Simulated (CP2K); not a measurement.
# PM6 run of C2H6AlBrO (SMILES C[O][Al]([CH3])[Br])

What is the energy difference between two shapes of C2H6AlBrO at PM6? 

Program for the calculation: CP2K 2026.2.

3 further runs of the same task are left out: 1 that didn't finish, 2 set aside as unsound or not needed.

## Step 1: Starting point

The species is C2H6AlBrO (11 atoms), meant as a singlet with charge 0. SMILES: `C[O][Al]([CH3])[Br]`. The shape comes from a force field and isn't a relaxed structure. This is one conformer, not always the lowest.

Bond lengths: C1–O2 1.371 Å, O2–Al3 1.870 Å, Al3–C4 1.987 Å, Al3–Br5 2.360 Å, C1–H6 1.088 Å, C1–H7 1.085 Å, C1–H8 1.170 Å, C4–H9 1.050 Å, C4–H10 1.092 Å, C4–H11 1.183 Å. Some angles: C1–O2–Al3 110.1°, O2–Al3–C4 119.1°, O2–Al3–Br5 120.4°, C4–Al3–Br5 120.4°, O2–C1–H6 111.7°, O2–C1–H7 113.3°, O2–C1–H8 107.3°, Al3–C4–H9 111.3°, Al3–C4–H10 108.2°, Al3–C4–H11 105.0°.

## Step 2: A single-point energy at PM6

molecule.inp reads:

```
&GLOBAL
    PROJECT molecule
    RUN_TYPE ENERGY
    PRINT_LEVEL MEDIUM
&END

&FORCE_EVAL
    METHOD QUICKSTEP
    &DFT
        CHARGE 0
        MULTIPLICITY 1
        &QS
            METHOD PM6
            EPS_DEFAULT 1.0E-10
            &SE
                &COULOMB
                    CUTOFF [angstrom] 50
                    RC_RANGE [angstrom] 0
                &END
                &EXCHANGE
                    CUTOFF [angstrom] 50
                    RC_RANGE [angstrom] 0
                &END
            &END
        &END
        &POISSON
            PERIODIC NONE
            POISSON_SOLVER ANALYTIC
        &END
        &SCF
            SCF_GUESS ATOMIC
            EPS_SCF 1.0E-07
            MAX_SCF 100
            &DIAGONALIZATION
                ALGORITHM STANDARD
            &END
            &MIXING
                METHOD DIRECT_P_MIXING
                ALPHA 0.4
            &END
        &END
        &PRINT
            &MOMENTS
                PERIODIC F
                REFERENCE COM
                MAX_MOMENT 1
            &END
            &MO ON
                ENERGIES T
                OCCUPATION_NUMBERS T
                NDIGITS 6
                &EACH
                    QS_SCF 0
                &END
                ADD_LAST NUMERIC
            &END
            &HIRSHFELD OFF
            &END
        &END
    &END
    &SUBSYS
        &CELL
            ABC [angstrom] 14.9 16.5 17.7
            PERIODIC NONE
        &END
        &COORD
            C      6.702800     7.852700    10.616600
            O      7.916000     8.147100    10.050900
            Al     7.732200     8.346700     8.200500
            C      7.975400     6.760900     7.028300
            Br     7.351900    10.478300     7.261600
            H      6.766200     7.799300    11.701200
            H      6.251400     6.950600    10.217100
            H      5.997800     8.765900    10.420900
            H      8.902200     6.297600     7.201000
            H      7.771900     7.062700     5.998800
            H      7.100800     6.021700     7.326200
        &END
    &END
&END
```

Run with:

```console
$ OMP_NUM_THREADS=1 cp2k.psmp -i molecule.inp -o molecule.out
```

The program printed:

```text
CP2K| version string:                                       CP2K version 2026.2
[...]
 GLOBAL| Method name                                                        CP2K
[...]
 GLOBAL| Run type                                                         ENERGY
[...]
                             - Atoms:                                         11
[...]
                             - Spherical basis functions:                     36
[...]
 Number of electrons:                                                         30
[...]
     1 P_Mix/Diag. 0.40E+00    0.0     0.79537988       -26.3714375355 -2.64E+01
[...]
    17 DIIS/Diag.  0.53E-07    0.0     0.00000009       -33.0585672273 -3.06E-13
  *** SCF run converged in    17 steps ***
  Core-core repulsion energy [eV]:                           1825.22411279874495
  Core Hamiltonian energy [eV]:                             -1466.16360626245455
  Two-electron integral energy [eV]:                        -2517.25973821249545
  Electronic energy [eV]:                                   -2724.79347536870273
  Total energy [eV]:                                         -899.56936256995743
  Atomic reference energy [eV]:                               895.60146956125004
  Heat of formation [kcal/mol]:                               -91.50179376882377
[...]
 SE_DIPOLE| Moment [Debye]          1.72862316       2.39051873       0.59633238
 SE_DIPOLE| Derivative [a.u.]       0.00000000       0.00000000       0.00000000
 ENERGY| Total FORCE_EVAL ( QS ) energy [hartree]            -33.058567227304600
[...]
```

Wall time 0.93 s (1 thread of Intel Xeon 6975P-C (Granite Rapids), shared host); peak memory 0.19 GiB.

## Step 3: The distorted shape

gas.inp reads:

```
&GLOBAL
 PROJECT gas
 RUN_TYPE ENERGY
 PRINT_LEVEL MEDIUM
&END

&FORCE_EVAL
 METHOD QUICKSTEP
 &DFT
  CHARGE 0
  MULTIPLICITY 1
  ! Quickstep
  &QS
   METHOD PM6
   EPS_DEFAULT 1.0E-10
   &SE
    &COULOMB
     CUTOFF [angstrom] 50
     RC_RANGE [angstrom] 0
    &END
    &EXCHANGE
     CUTOFF [angstrom] 50
     RC_RANGE [angstrom] 0
    &END
   &END
  &END
  &POISSON
   PERIODIC NONE
   POISSON_SOLVER ANALYTIC
  &END
  ! self-consistent field
  &SCF
   SCF_GUESS ATOMIC
   EPS_SCF 1.0E-07
   MAX_SCF 100
   &DIAGONALIZATION
    ALGORITHM STANDARD
   &END
   &MIXING
    METHOD DIRECT_P_MIXING
    ALPHA 0.4
   &END
  &END
  &PRINT
   &MOMENTS
    PERIODIC F
    REFERENCE COM
    MAX_MOMENT 1
   &END
   &MO ON
    ENERGIES T
    OCCUPATION_NUMBERS T
    NDIGITS 6
    &EACH
     QS_SCF 0
    &END
    ADD_LAST NUMERIC
   &END
   &HIRSHFELD OFF
   &END
  &END
 &END
 &SUBSYS
  &CELL
   ABC [angstrom] 14.9 16.5 17.7
   PERIODIC NONE
  &END
  &COORD
   C      6.568350     7.834932    10.615972
   O      7.902784     8.173719    10.069036
   Al     7.736220     8.367192     8.194073
   C      7.944326     6.676605     7.071563
   Br     7.273564    10.501513     7.256817
   H      6.753860     7.808709    11.677565
   H      6.225236     6.854160    10.205849
   H      5.981488     8.737756    10.502208
   H      8.918512     6.304117     7.142839
   H      7.780708     7.055931     6.022435
   H      6.979610     5.998487     7.356304
  &END
 &END
&END
```

Run with:

```console
$ OMP_NUM_THREADS=1 cp2k.psmp gas.inp > gas.out
```

The program printed:

```text
CP2K| version string:                                       CP2K version 2026.2
[...]
 GLOBAL| Method name                                                        CP2K
[...]
 GLOBAL| Run type                                                         ENERGY
[...]
                             - Atoms:                                         11
[...]
                             - Spherical basis functions:                     36
[...]
 Number of electrons:                                                         30
[...]
     1 P_Mix/Diag. 0.40E+00    0.0     0.79838446       -26.4971521501 -2.65E+01
[...]
    18 DIIS/Diag.  0.71E-07    0.0     0.00000009       -33.0452154307 -2.91E-13
  *** SCF run converged in    18 steps ***
  Core-core repulsion energy [eV]:                           1800.86898133785758
  Core Hamiltonian energy [eV]:                             -1464.08189084582614
  Two-electron integral energy [eV]:                        -2471.98626440056296
  Electronic energy [eV]:                                   -2700.07502304610762
  Total energy [eV]:                                         -899.20604170825015
  Atomic reference energy [eV]:                               895.60146956125004
  Heat of formation [kcal/mol]:                               -83.12341499528019
[...]
 SE_DIPOLE| Moment [Debye]          1.60578856       2.17164286       0.66046917
 SE_DIPOLE| Derivative [a.u.]       0.00000000       0.00000000       0.00000000
 ENERGY| Total FORCE_EVAL ( QS ) energy [hartree]            -33.045215430732163
[...]
```

It took 0.97 s on 1 thread of Intel Xeon 6975P-C (Granite Rapids), shared host; peak memory 0.18 GiB.

## Step 4: Summary of results

Level: PM6.

| quantity | value |
| --- | --- |
| first shape: total energy | -33.05857 Eh |
| first shape: dipole moment | 3.01 D |
| first shape: HOMO energy | -9.82 eV |
| first shape: heat of formation | -91.5 kcal/mol |
| distorted shape: total energy | -33.04522 Eh |
| distorted shape: dipole moment | 2.78 D |
| distorted shape: HOMO energy | -9.90 eV |
| distorted shape: heat of formation | -83.1 kcal/mol |
| energy change with the atoms displaced | 0.363 eV |

**Reading.** With the atoms displaced the energy rises by 0.36 eV (35.1 kJ/mol). The first shape isn't relaxed at this level, so the change isn't measured from a minimum.
